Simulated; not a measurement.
This script for vertical spin-state energies of CH6AsNO, SMILES OCN[AsH2] with the program through its Python package holds a mistake.

Script `run_spin.py`:
```python
"""Gap between spin states of CH6AsNO at one geometry."""

from dataclasses import dataclass

import dft as az


@dataclass(frozen=True)
class RunConfig:
    basis: str = "def2-SVP"
    functional: str = "HF"


settings = RunConfig()

geometry_ang = [
    ("O", (-0.8332, 1.6437, -0.6967)),
    ("C", (-0.1061, 0.7201, -0.0597)),
    ("N", (-0.4942, -0.6084, -0.5576)),
    ("As", (0.6328, -1.9378, 0.3654)),
    ("H", (-1.8077, 1.5627, -0.3942)),
    ("H", (0.9673, 0.9508, -0.2732)),
    ("H", (-0.2372, 0.7944, 1.0441)),
    ("H", (-0.1577, -0.6498, -1.5605)),
    ("H", (0.2143, -1.3761, 1.8315)),
    ("H", (1.9047, -1.1507, 0.3038)),
]
geometry = az.Crystal.molecule()
for symbol, xyz in geometry_ang:
    geometry = geometry.atom(symbol, xyz)

job = geometry
job = job.basis(gaussian=settings.basis)
job = job.functional(settings.functional)
found = {}
for unpaired in [0, 2]:
    data = job.spin("collinear", total=unpaired).run(threads=1, backend="cpu").report
    s = unpaired / 2
    found[unpaired] = data["free_energy_ev"]
    print(f"2S+1 = {unpaired + 1}: E = {found[unpaired]:.5f} eV, <S^2> = {abs(data['mean_field']['state']['spin_squared']):.3f} (pure state {s * (s + 1):.2f})")
lowest = min(found, key=found.get)
for unpaired, e in found.items():
    print(f"multiplicity {unpaired + 1}: {23.060548 * (e - found[lowest]):.1f} kcal/mol above the lowest")
```

```console
$ python run_spin.py
Traceback (most recent call last):
  File "run_spin.py", line 33, in <module>
    job = job.basis(gaussian=settings.basis)
          ^^^^^^^^^
AttributeError: 'Crystal' object has no attribute 'basis'
```

Why does it end like this?

The fault: settings are called on the crystal, without .calculation(). The change:

```diff
--- before
+++ after
@@ -31,3 +31,3 @@
 
-job = geometry
+job = geometry.calculation()
 job = job.basis(gaussian=settings.basis)
```

The mended script runs so:

`python run_spin.py` gives:
```text
2S+1 = 1: E = -65427.36732 eV, <S^2> = 0.000 (pure state 0.00)
2S+1 = 3: E = -65422.64397 eV, <S^2> = 2.025 (pure state 2.00)
multiplicity 1: 0.0 kcal/mol above the lowest
multiplicity 3: 108.9 kcal/mol above the lowest
```

Caveats:
- Total energies depend on the basis set; only differences at equal settings carry meaning.
- The geometry is a force-field or estimated start, not a minimum of this method, and the basis set is short of its limit. All parts are taken at fixed geometry, without zero-point energy.
- Hartree-Fock leaves correlation out, so it favours high-spin states too much.
- Timing: 16 s on 1 thread of Arm Neoverse V1, with other jobs on the host, peak memory 0.41 GiB.
